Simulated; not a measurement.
# An O vacancy in rutile SnO2, 71 atoms, charge 0, part 2 of 2

PAW. The steps go on from the part before.

## 4. Elastic band between the two sites

The input, in.yaml:

```yaml
crystal:
  lattice:
    - [9.538092, 0.000000, 0.000000]
    - [0.000000, 9.538092, 0.000000]
    - [0.000000, 0.000000, 9.636303]
  atoms:
    - { symbol: Sn, position: [0.999731, 0.000351, 0.000128] }
    - { symbol: Sn, position: [0.999860, 0.000053, 0.333134] }
    - { symbol: Sn, position: [0.000054, 0.000176, 0.667134] }
    - { symbol: Sn, position: [0.000827, 0.499544, 0.000102] }
    - { symbol: Sn, position: [0.000044, 0.501444, 0.333454] }
    - { symbol: Sn, position: [0.999987, 0.501236, 0.666822] }
    - { symbol: Sn, position: [0.500499, 0.999241, 0.000133] }
    - { symbol: Sn, position: [0.498825, 0.000108, 0.333427] }
    - { symbol: Sn, position: [0.498643, 0.000032, 0.666768] }
    - { symbol: Sn, position: [0.498693, 0.501383, 0.000071] }
    - { symbol: Sn, position: [0.501912, 0.497876, 0.334814] }
    - { symbol: Sn, position: [0.502263, 0.498077, 0.665297] }
    - { symbol: Sn, position: [0.249864, 0.249668, 0.166734] }
    - { symbol: Sn, position: [0.247597, 0.248634, 0.500196] }
    - { symbol: Sn, position: [0.250284, 0.249906, 0.833765] }
    - { symbol: Sn, position: [0.250623, 0.749669, 0.166820] }
    - { symbol: Sn, position: [0.249075, 0.750971, 0.500075] }
    - { symbol: Sn, position: [0.250437, 0.749471, 0.833328] }
    - { symbol: Sn, position: [0.749672, 0.250596, 0.166083] }
    - { symbol: Sn, position: [0.749966, 0.250161, 0.500086] }
    - { symbol: Sn, position: [0.749439, 0.250351, 0.834095] }
    - { symbol: Sn, position: [0.750177, 0.749830, 0.166455] }
    - { symbol: Sn, position: [0.751452, 0.752469, 0.500041] }
    - { symbol: Sn, position: [0.750410, 0.750170, 0.833485] }
    - { symbol: O, position: [0.152456, 0.153491, 0.000043] }
    - { symbol: O, position: [0.151914, 0.152848, 0.333124] }
    - { symbol: O, position: [0.152037, 0.153011, 0.667337] }
    - { symbol: O, position: [0.155052, 0.651602, 0.000166] }
    - { symbol: O, position: [0.152840, 0.653745, 0.333136] }
    - { symbol: O, position: [0.152996, 0.653469, 0.666815] }
    - { symbol: O, position: [0.653344, 0.152251, 0.000180] }
    - { symbol: O, position: [0.649000, 0.157225, 0.333716] }
    - { symbol: O, position: [0.648233, 0.157819, 0.666053] }
    - { symbol: O, position: [0.652143, 0.654323, 0.999758] }
    - { symbol: O, position: [0.656236, 0.651214, 0.334941] }
    - { symbol: O, position: [0.655983, 0.652101, 0.665207] }
    - { symbol: O, position: [0.345676, 0.348007, 0.000472] }
    - { symbol: O, position: [0.348039, 0.344053, 0.335018] }
    - { symbol: O, position: [0.348832, 0.343848, 0.665292] }
    - { symbol: O, position: [0.348509, 0.845038, 0.999967] }
    - { symbol: O, position: [0.346613, 0.847092, 0.333361] }
    - { symbol: O, position: [0.346336, 0.847253, 0.666995] }
    - { symbol: O, position: [0.847798, 0.346631, 0.000024] }
    - { symbol: O, position: [0.842238, 0.351833, 0.334059] }
    - { symbol: O, position: [0.842981, 0.350935, 0.666484] }
    - { symbol: O, position: [0.846717, 0.847483, 0.000165] }
    - { symbol: O, position: [0.847068, 0.848017, 0.332900] }
    - { symbol: O, position: [0.847307, 0.848067, 0.667105] }
    - { symbol: O, position: [0.096247, 0.402448, 0.167805] }
    - { symbol: O, position: [0.095449, 0.402660, 0.500142] }
    - { symbol: O, position: [0.097085, 0.403103, 0.832518] }
    - { symbol: O, position: [0.097073, 0.903242, 0.166416] }
    - { symbol: O, position: [0.096171, 0.903828, 0.500113] }
    - { symbol: O, position: [0.096944, 0.903079, 0.833853] }
    - { symbol: O, position: [0.597433, 0.403350, 0.165039] }
    - { symbol: O, position: [0.596577, 0.402475, 0.835179] }
    - { symbol: O, position: [0.596978, 0.903018, 0.167709] }
    - { symbol: O, position: [0.597366, 0.904549, 0.500076] }
    - { symbol: O, position: [0.597687, 0.903865, 0.832458] }
    - { symbol: O, position: [0.402716, 0.096467, 0.166160] }
    - { symbol: O, position: [0.401581, 0.096089, 0.500090] }
    - { symbol: O, position: [0.402905, 0.096518, 0.834228] }
    - { symbol: O, position: [0.404261, 0.596112, 0.169421] }
    - { symbol: O, position: [0.402908, 0.596893, 0.500068] }
    - { symbol: O, position: [0.404028, 0.595881, 0.830702] }
    - { symbol: O, position: [0.902438, 0.097463, 0.167408] }
    - { symbol: O, position: [0.901983, 0.098061, 0.500139] }
    - { symbol: O, position: [0.902442, 0.097435, 0.832865] }
    - { symbol: O, position: [0.903528, 0.597159, 0.166026] }
    - { symbol: O, position: [0.903987, 0.598467, 0.500153] }
    - { symbol: O, position: [0.903527, 0.597231, 0.834063] }
  symmetry: { detect: false }
kpoints:
  mp_grid: { grid: [1, 1, 1], shift: [0.25, 0.25, 0.25] }
hamiltonian:
  xc: pbesol
scf:
  occupations: { method: fermi_dirac, width: 0.01 }
neb:
  images: 5
  f_tol: 0.06
  max_iterations: 90
  relax_end_points: true
  final_atoms:
    - { symbol: Sn, position: [0.999731, 0.000351, 0.000128] }
    - { symbol: Sn, position: [0.999860, 0.000053, 0.333134] }
    - { symbol: Sn, position: [0.000054, 0.000176, 0.667134] }
    - { symbol: Sn, position: [0.000827, 0.499544, 0.000102] }
    - { symbol: Sn, position: [0.000044, 0.501444, 0.333454] }
    - { symbol: Sn, position: [0.999987, 0.501236, 0.666822] }
    - { symbol: Sn, position: [0.500499, 0.999241, 0.000133] }
    - { symbol: Sn, position: [0.498825, 0.000108, 0.333427] }
    - { symbol: Sn, position: [0.498643, 0.000032, 0.666768] }
    - { symbol: Sn, position: [0.498693, 0.501383, 0.000071] }
    - { symbol: Sn, position: [0.501912, 0.497876, 0.334814] }
    - { symbol: Sn, position: [0.502263, 0.498077, 0.665297] }
    - { symbol: Sn, position: [0.249864, 0.249668, 0.166734] }
    - { symbol: Sn, position: [0.247597, 0.248634, 0.500196] }
    - { symbol: Sn, position: [0.250284, 0.249906, 0.833765] }
    - { symbol: Sn, position: [0.250623, 0.749669, 0.166820] }
    - { symbol: Sn, position: [0.249075, 0.750971, 0.500075] }
    - { symbol: Sn, position: [0.250437, 0.749471, 0.833328] }
    - { symbol: Sn, position: [0.749672, 0.250596, 0.166083] }
    - { symbol: Sn, position: [0.749966, 0.250161, 0.500086] }
    - { symbol: Sn, position: [0.749439, 0.250351, 0.834095] }
    - { symbol: Sn, position: [0.750177, 0.749830, 0.166455] }
    - { symbol: Sn, position: [0.751452, 0.752469, 0.500041] }
    - { symbol: Sn, position: [0.750410, 0.750170, 0.833485] }
    - { symbol: O, position: [0.152456, 0.153491, 0.000043] }
    - { symbol: O, position: [0.151914, 0.152848, 0.333124] }
    - { symbol: O, position: [0.152037, 0.153011, 0.667337] }
    - { symbol: O, position: [0.155052, 0.651602, 0.000166] }
    - { symbol: O, position: [0.152840, 0.653745, 0.333136] }
    - { symbol: O, position: [0.152996, 0.653469, 0.666815] }
    - { symbol: O, position: [0.653344, 0.152251, 0.000180] }
    - { symbol: O, position: [0.596860, 0.403140, 0.500000] }
    - { symbol: O, position: [0.648233, 0.157819, 0.666053] }
    - { symbol: O, position: [0.652143, 0.654323, 0.999758] }
    - { symbol: O, position: [0.656236, 0.651214, 0.334941] }
    - { symbol: O, position: [0.655983, 0.652101, 0.665207] }
    - { symbol: O, position: [0.345676, 0.348007, 0.000472] }
    - { symbol: O, position: [0.348039, 0.344053, 0.335018] }
    - { symbol: O, position: [0.348832, 0.343848, 0.665292] }
    - { symbol: O, position: [0.348509, 0.845038, 0.999967] }
    - { symbol: O, position: [0.346613, 0.847092, 0.333361] }
    - { symbol: O, position: [0.346336, 0.847253, 0.666995] }
    - { symbol: O, position: [0.847798, 0.346631, 0.000024] }
    - { symbol: O, position: [0.842238, 0.351833, 0.334059] }
    - { symbol: O, position: [0.842981, 0.350935, 0.666484] }
    - { symbol: O, position: [0.846717, 0.847483, 0.000165] }
    - { symbol: O, position: [0.847068, 0.848017, 0.332900] }
    - { symbol: O, position: [0.847307, 0.848067, 0.667105] }
    - { symbol: O, position: [0.096247, 0.402448, 0.167805] }
    - { symbol: O, position: [0.095449, 0.402660, 0.500142] }
    - { symbol: O, position: [0.097085, 0.403103, 0.832518] }
    - { symbol: O, position: [0.097073, 0.903242, 0.166416] }
    - { symbol: O, position: [0.096171, 0.903828, 0.500113] }
    - { symbol: O, position: [0.096944, 0.903079, 0.833853] }
    - { symbol: O, position: [0.597433, 0.403350, 0.165039] }
    - { symbol: O, position: [0.596577, 0.402475, 0.835179] }
    - { symbol: O, position: [0.596978, 0.903018, 0.167709] }
    - { symbol: O, position: [0.597366, 0.904549, 0.500076] }
    - { symbol: O, position: [0.597687, 0.903865, 0.832458] }
    - { symbol: O, position: [0.402716, 0.096467, 0.166160] }
    - { symbol: O, position: [0.401581, 0.096089, 0.500090] }
    - { symbol: O, position: [0.402905, 0.096518, 0.834228] }
    - { symbol: O, position: [0.404261, 0.596112, 0.169421] }
    - { symbol: O, position: [0.402908, 0.596893, 0.500068] }
    - { symbol: O, position: [0.404028, 0.595881, 0.830702] }
    - { symbol: O, position: [0.902438, 0.097463, 0.167408] }
    - { symbol: O, position: [0.901983, 0.098061, 0.500139] }
    - { symbol: O, position: [0.902442, 0.097435, 0.832865] }
    - { symbol: O, position: [0.903528, 0.597159, 0.166026] }
    - { symbol: O, position: [0.903987, 0.598467, 0.500153] }
    - { symbol: O, position: [0.903527, 0.597231, 0.834063] }
```

Started as:

```sh
dft run in.yaml --threads 8 --pin off --max-ram 118750MiB --runs-dir r --events-out ev --progress --plain --backend cuda --devices 0,
```

Only the run's report was kept, not its log:

| item | value |
| --- | --- |
| plane waves | 17113 |
| k points | 1 |
| bands | 380 |
| electrons | 618 |
| SCF iterations of the last step | 7 |
| free energy (eV) | -169152.7732 |
| E at zero smearing (eV) | -169152.7732 |
| Fermi energy (eV) | 11.165 |
| largest force (eV/Å) | 0.030 on atom 32 |

Run time: 42 s. Hardware: 1 × NVIDIA GB300 Max-Q with 8 threads of Arm Neoverse-V2, shared host; peak host memory 2.5 GiB.

The converged band, image by image:

| image | path (Å) | energy (eV) | O32: x | y | z (Å) |
| --- | --- | --- | --- | --- | --- |
| 0 | 0.00 | 0.000 | 6.191 | 1.499 | 3.218 |
| 1 | 0.55 | 0.298 | 5.964 | 1.861 | 3.332 |
| 2 | 1.11 | 1.274 | 5.819 | 2.313 | 3.535 |
| 3 | 1.66 | 1.766 | 5.701 | 2.753 | 3.814 |
| 4 | 2.21 | 1.399 | 5.596 | 3.113 | 4.196 |
| 5 | 2.76 | 0.462 | 5.555 | 3.468 | 4.569 |
| 6 | 3.31 | -0.041 | 5.657 | 3.828 | 4.804 |

At the highest image the nearest atoms to O32 are Sn20 at 1.97 Å, Sn11 at 2.16 Å, O55 at 2.59 Å, O44 at 2.63 Å, O38 at 2.66 Å.

The barrier read from these images is 1.77 eV, at the single k point (¼, ¼, ¼) in a cell of 71 atoms.

## 5. HSE06 on the same atoms

The input, in.yaml:

```yaml
crystal:
  lattice:
    - [9.538092, 0.000000, 0.000000]
    - [0.000000, 9.538092, 0.000000]
    - [0.000000, 0.000000, 9.636303]
  atoms:
    - { symbol: Sn, position: [0.995171, 0.000985, 0.001437] }
    - { symbol: Sn, position: [0.003150, 0.993897, 0.332607] }
    - { symbol: Sn, position: [0.000403, 0.997154, 0.667966] }
    - { symbol: Sn, position: [0.001528, 0.501927, 0.998804] }
    - { symbol: Sn, position: [0.003690, 0.501933, 0.333093] }
    - { symbol: Sn, position: [0.002239, 0.504467, 0.667575] }
    - { symbol: Sn, position: [0.502753, 0.001268, 0.001731] }
    - { symbol: Sn, position: [0.490206, 0.998461, 0.335090] }
    - { symbol: Sn, position: [0.502018, 0.003271, 0.667531] }
    - { symbol: Sn, position: [0.495850, 0.502835, 0.999378] }
    - { symbol: Sn, position: [0.504010, 0.484184, 0.329729] }
    - { symbol: Sn, position: [0.491681, 0.505962, 0.674253] }
    - { symbol: Sn, position: [0.245748, 0.250260, 0.165162] }
    - { symbol: Sn, position: [0.246600, 0.249343, 0.499048] }
    - { symbol: Sn, position: [0.248736, 0.248684, 0.833231] }
    - { symbol: Sn, position: [0.250909, 0.746866, 0.166096] }
    - { symbol: Sn, position: [0.252715, 0.747607, 0.501026] }
    - { symbol: Sn, position: [0.250173, 0.756694, 0.834820] }
    - { symbol: Sn, position: [0.754149, 0.258952, 0.166954] }
    - { symbol: Sn, position: [0.767092, 0.250702, 0.507088] }
    - { symbol: Sn, position: [0.747766, 0.250891, 0.836129] }
    - { symbol: Sn, position: [0.748089, 0.746912, 0.167665] }
    - { symbol: Sn, position: [0.750314, 0.749928, 0.499084] }
    - { symbol: Sn, position: [0.749606, 0.750569, 0.833764] }
    - { symbol: O, position: [0.149388, 0.152610, 0.999880] }
    - { symbol: O, position: [0.151166, 0.150150, 0.332434] }
    - { symbol: O, position: [0.149729, 0.153486, 0.666240] }
    - { symbol: O, position: [0.153919, 0.654697, 0.998717] }
    - { symbol: O, position: [0.153918, 0.653941, 0.334311] }
    - { symbol: O, position: [0.157355, 0.653679, 0.667962] }
    - { symbol: O, position: [0.653720, 0.155096, 0.003516] }
    - { symbol: O, position: [0.597743, 0.288638, 0.395838] }
    - { symbol: O, position: [0.652819, 0.158770, 0.667470] }
    - { symbol: O, position: [0.648345, 0.657472, 0.998862] }
    - { symbol: O, position: [0.654092, 0.644142, 0.336460] }
    - { symbol: O, position: [0.651802, 0.651287, 0.664165] }
    - { symbol: O, position: [0.345658, 0.346274, 0.999107] }
    - { symbol: O, position: [0.333886, 0.351723, 0.331662] }
    - { symbol: O, position: [0.351260, 0.342840, 0.664743] }
    - { symbol: O, position: [0.350407, 0.847692, 0.002984] }
    - { symbol: O, position: [0.347087, 0.843151, 0.333753] }
    - { symbol: O, position: [0.353488, 0.843971, 0.666205] }
    - { symbol: O, position: [0.851243, 0.346435, 0.998783] }
    - { symbol: O, position: [0.861422, 0.340121, 0.334556] }
    - { symbol: O, position: [0.842955, 0.356020, 0.670294] }
    - { symbol: O, position: [0.845842, 0.846082, 0.001551] }
    - { symbol: O, position: [0.849023, 0.842385, 0.332971] }
    - { symbol: O, position: [0.847314, 0.845028, 0.666837] }
    - { symbol: O, position: [0.097263, 0.405611, 0.164447] }
    - { symbol: O, position: [0.095916, 0.403416, 0.502697] }
    - { symbol: O, position: [0.098042, 0.404332, 0.831915] }
    - { symbol: O, position: [0.098314, 0.902223, 0.164725] }
    - { symbol: O, position: [0.099051, 0.901150, 0.501768] }
    - { symbol: O, position: [0.096518, 0.904989, 0.835287] }
    - { symbol: O, position: [0.602278, 0.408112, 0.154860] }
    - { symbol: O, position: [0.594998, 0.405430, 0.833035] }
    - { symbol: O, position: [0.601340, 0.909436, 0.172882] }
    - { symbol: O, position: [0.604478, 0.913946, 0.496754] }
    - { symbol: O, position: [0.599163, 0.905824, 0.833213] }
    - { symbol: O, position: [0.406776, 0.103166, 0.168766] }
    - { symbol: O, position: [0.396135, 0.092588, 0.501774] }
    - { symbol: O, position: [0.402252, 0.095917, 0.834715] }
    - { symbol: O, position: [0.403600, 0.594223, 0.169346] }
    - { symbol: O, position: [0.409809, 0.587647, 0.497115] }
    - { symbol: O, position: [0.398350, 0.600270, 0.835957] }
    - { symbol: O, position: [0.895197, 0.092992, 0.172172] }
    - { symbol: O, position: [0.899680, 0.088249, 0.498427] }
    - { symbol: O, position: [0.900868, 0.097028, 0.832134] }
    - { symbol: O, position: [0.901457, 0.594478, 0.166307] }
    - { symbol: O, position: [0.902793, 0.595758, 0.500064] }
    - { symbol: O, position: [0.903471, 0.598901, 0.833615] }
  symmetry: { detect: false }
kpoints:
  mp_grid: { grid: [1, 1, 1], shift: [0.25, 0.25, 0.25] }
hamiltonian:
  xc: hse06
scf:
  occupations: { method: fermi_dirac, width: 0.01 }
output:
  forces: true
  eigenvalues: true
  populations: true
  eigenstates: { kpoints: [[0.25, 0.25, 0.25]], e_range: [-6.0, 6.0], localisation: true }
```

Started as:

```sh
dft run in.yaml --threads 8 --pin off --max-ram 118750MiB --runs-dir r --events-out ev --progress --plain --backend cuda --devices 0,
```

The log of this run was not kept. Its report gave:

| item | value |
| --- | --- |
| plane waves | 17113 |
| k points | 1 |
| bands | 380 |
| electrons | 618 |
| SCF iterations | 20 |
| outer exchange loops | 2 |
| free energy (eV) | -171334.9453 |
| E at zero smearing (eV) | -171334.9453 |
| Fermi energy (eV) | 11.490 |
| largest force (eV/Å) | 0.365 on atom 32 |

Wall time 27 s (1 × NVIDIA GB300 Max-Q with 8 threads of Arm Neoverse-V2, shared host); peak host memory 3.6 GiB.

The program warns that the k points sampled are too few to trust the gap.

Top filled level 10.772 eV, lowest empty level 12.207 eV: 1.43 eV apart at the single k point (¼, ¼, ¼).

Frontier states and how far they spread:

| level (eV) | spin | filling | atoms sharing it | main element | its share | largest atom |
| --- | --- | --- | --- | --- | --- | --- |
| 0.00 | both | 2.00 | 40.2 | O | 0.58 | – |
| 1.43 | both | 0.00 | 22.1 | O | 0.58 | Sn12 (0.13) |
| 1.78 | both | 0.00 | 42.0 | O | 0.58 | – |

## 6. Summary of results

This closing draws on all 2 parts.

| level | time | top filled to lowest empty (eV) |
| --- | --- | --- |
| PBEsol, relaxation | 5.2 s (GPU) | 1.38 |
| HSE06 | 27 s (GPU) | 2.14 |
| HSE06, at the band's top | 27 s (GPU) | 1.43 |

| quantity | value |
| --- | --- |
| relaxation | 4 recorded steps, 0.78 eV gained |
| largest shift | 0.11 Å (O44) |
| barrier forwards, backwards | 1.77, 1.81 eV |
| jump | O by 2.87 Å |
| band iterations | 8 |
| top less start by HSE06 | 2.39 eV |

**In words.** Relaxation gains 0.78 eV, with shifts up to 0.11 Å (O44). The PBEsol barrier is 1.77 eV forwards and 1.81 eV back, about 68 times kT at 300 K. The cell's size and k points aren't converged for it. The top is a first-order saddle. On the same two geometries HSE06 gives 2.39 eV. At the same k points, PBEsol gives a spacing 0.76 eV smaller than the 2.14 eV of HSE06. In a defect cell this spacing can involve defect levels, so it need not be the gap.
